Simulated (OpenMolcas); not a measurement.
# A workflow on N

Aim: a series of 9 runs (ROHF/cc-pVTZ, CASSCF(5,4)/cc-pVTZ, CASPT2(5,4)/cc-pVTZ, CASPT2[IPEA 0](5,4)/cc-pVTZ, SC-NEVPT2(5,4)/cc-pVTZ, PC-NEVPT2(5,4)/cc-pVTZ, MC-PDFT[tPBE](5,4)/cc-pVTZ, MC-PDFT[ftPBE](5,4)/cc-pVTZ, and more) of N. 

The results are computed with OpenMolcas 26.06.

**1. The energy at ROHF/cc-pVTZ (run 1)**

coord.xyz

```xyz
1

N      0.000000     0.000000     0.000000
```

step1.inp

```
* N Hartree-Fock
&GATEWAY
BasLib=$CurrDir
Coord=coord.xyz
Basis=cc-pVTZ
Group=NoSym
&SEWARD
&SCF
UHF
Spin=4
PrOrbitals=1 2
&RASSCF
FileOrb=$Project.UnaOrb
Spin=4
Nactel=3 0 0
Inactive=2
Ras2=3
OutOrbitals=Canonical
OrbListing=Nothing
```

The basis set cc-pVTZ is read from a file made from the Basis Set Exchange's data (not shown).

On the command line:

```sh
$ export MOLCAS_MEM=1860
$ pymolcas step1.inp > step1.log
```

The program printed:

```text
--- Start Module: gateway ---
[...]
--- Stop Module: gateway /rc=_RC_ALL_IS_WELL_ ---
[...]
      Basis functions           30
[...]
--- Start Module: scf ---
[...]
       Convergence after  10 Iterations
[...]
::    Total SCF energy                                -54.4006862065
[...]
      Total spin, S                                     1.5015219106
[...]
--- Stop Module: scf /rc=_RC_ALL_IS_WELL_ ---
--- Start Module: rasscf ---
[...]
      Number of active orbitals                  3
[...]
      Spin quantum number                      1.5
[...]
      Active orbitals                            3
[...]
      Number of CSFs                             1
[...]
      Number of root(s) required                 1
[...]
      Convergence after  7 iterations
[...]
      printout of CI-coefficients larger than  0.05 for root  1
      energy=     -54.397358
      conf/sym  111     Coeff  Weight
             1  uuu   1.00000 1.00000
      Natural orbitals and occupation numbers for root  1
      sym 1:   1.000000   1.000000   1.000000
      ************************************************************************************************************************
      *                                                    Final results                                                     *
[...]
::    RASSCF root number  1 Total energy:    -54.39735785
[...]
      Total electronic charge=    7.000000
      Total            charge=   -0.000000
[...]
      Dipole Moment (debye):
      Origin of the operator (angstrom)=    0.0000    0.0000    0.0000
                   X=  3.8923E-13               Y= -7.1730E-13               Z=  4.4209E-13           Total=  9.2815E-13
      Quadrupole Moment (debye*angstrom):
[...]
--- Stop Module: rasscf /rc=_RC_ALL_IS_WELL_ ---
[...]
```

Wall time 2.3 s (1 thread of Intel Xeon 6975P-C (Granite Rapids), shared host); peak memory 0.37 GiB.

**2. The N atom: the energy at CASSCF(5,4)/cc-pVTZ (run 2)**

coord.xyz is that of step 1.

step2.inp

```
* N CASSCF
&GATEWAY
BASLIB = $CurrDir
COORD = coord.xyz
BASIS = cc-pVTZ
GROUP = NoSym
&SEWARD
&RASSCF
FILEORB = $CurrDir/step1.RasOrb
SPIN = 4
NACTEL = 5 0 0
INACTIVE = 1
RAS2 = 4
ORBLISTING = Nothing
```

The basis set cc-pVTZ is read from a file made from the Basis Set Exchange's data (not shown).

Run the same way, it converges to -54.39736 Eh (log not shown).

Runs 3 to 7 aren't shown in full; the table further down has their settings and results.

**3. The N atom: a single-point energy at MC-PDFT[ftPBE](5,4)/cc-pVTZ (run 8)**

coord.xyz is that of step 2.

step8.input

```
&GATEWAY
BASLIB
$CurrDir
COORD
coord.xyz
BASIS
cc-pVTZ
GROUP
NoSym
&SEWARD
&RASSCF
FILEORB
$CurrDir/step2.RasOrb
SPIN
4
NACTEL
5 0 0
INACTIVE
1
RAS2
4
ORBLISTING
Nothing
&MCPDFT
KSDFT
FT:PBE
```

The basis set cc-pVTZ is read from a file made from the Basis Set Exchange's data (not shown).

Run the same way, it converges to -54.53815 Eh (log not shown).

**4. The N atom: the energy at MRCI(5,4)/cc-pVTZ (run 9)**

coord.xyz is that of step 3.

step9.inp

```
>>> EXPORT MOLCAS_PRINT=2

&gateway
  baslib = $CurrDir
  coord = coord.xyz
  basis = cc-pVTZ
  group = NoSym

&seward

&rasscf
  fileorb = $CurrDir/step2.RasOrb
  spin = 4
  nactel = 5 0 0
  inactive = 1
  ras2 = 4
  orblisting = Nothing

&motra
  lumorb
  frozen = 1

&guga
  electrons = 5
  spin = 4
  inactive = 0
  active = 4
  ciall = 1

&mrci
  sdci
```

The basis set cc-pVTZ is read from a file made from the Basis Set Exchange's data (not shown).

Run the same way, it converges to -54.51213 Eh (log not shown).

**5. The series**

| run | level | active rule | inactive | energy (Eh) | dipole moment (D) of the reference | wall time |
| --- | --- | --- | --- | --- | --- | --- |
| 1 | ROHF/cc-pVTZ | – | – | -54.397358 | 0.00 | 2.3 s |
| 2 | CASSCF(5,4)/cc-pVTZ | full valence | 1 | -54.397358 | 0.00 | 1.8 s |
| 3 | CASPT2(5,4)/cc-pVTZ | full valence | 1 | -54.500692 | 0.00 | 2 s |
| 4 | CASPT2[IPEA 0](5,4)/cc-pVTZ | full valence | 1 | -54.508522 | 0.00 | 1.7 s |
| 5 | SC-NEVPT2(5,4)/cc-pVTZ | full valence | 1 | -54.494252 | 0.00 | 1.9 s |
| 6 | PC-NEVPT2(5,4)/cc-pVTZ | full valence | 1 | -54.494343 | 0.00 | 1.5 s |
| 7 | MC-PDFT[tPBE](5,4)/cc-pVTZ | full valence | 1 | -54.525905 | 0.00 | 1.8 s |
| 8 | MC-PDFT[ftPBE](5,4)/cc-pVTZ | full valence | 1 | -54.538154 | 0.00 | 1.6 s |
| 9 | MRCI(5,4)/cc-pVTZ | full valence | 1 | -54.512127 | 0.00 | 1.6 s |

**6. Summary of results**

| quantity | value |
| --- | --- |
| N atom, run 9: total energy | -54.51213 Eh |
| N atom, run 9: dipole moment (CASSCF density) | 0.00 D |

**Reading.** Below the ROHF energy at the same shape and in the same basis (cc-pVTZ): CASSCF(5,4) +0.0 mEh; CASPT2(5,4) -103.3 mEh; CASPT2[IPEA 0](5,4) -111.2 mEh; SC-NEVPT2(5,4) -96.9 mEh; PC-NEVPT2(5,4) -97.0 mEh; MRCI(5,4) -114.8 mEh. Active-space methods hold only the correlation inside their space unless a perturbation or CI step follows. All runs together took 16 s, the longest 2.3 s.
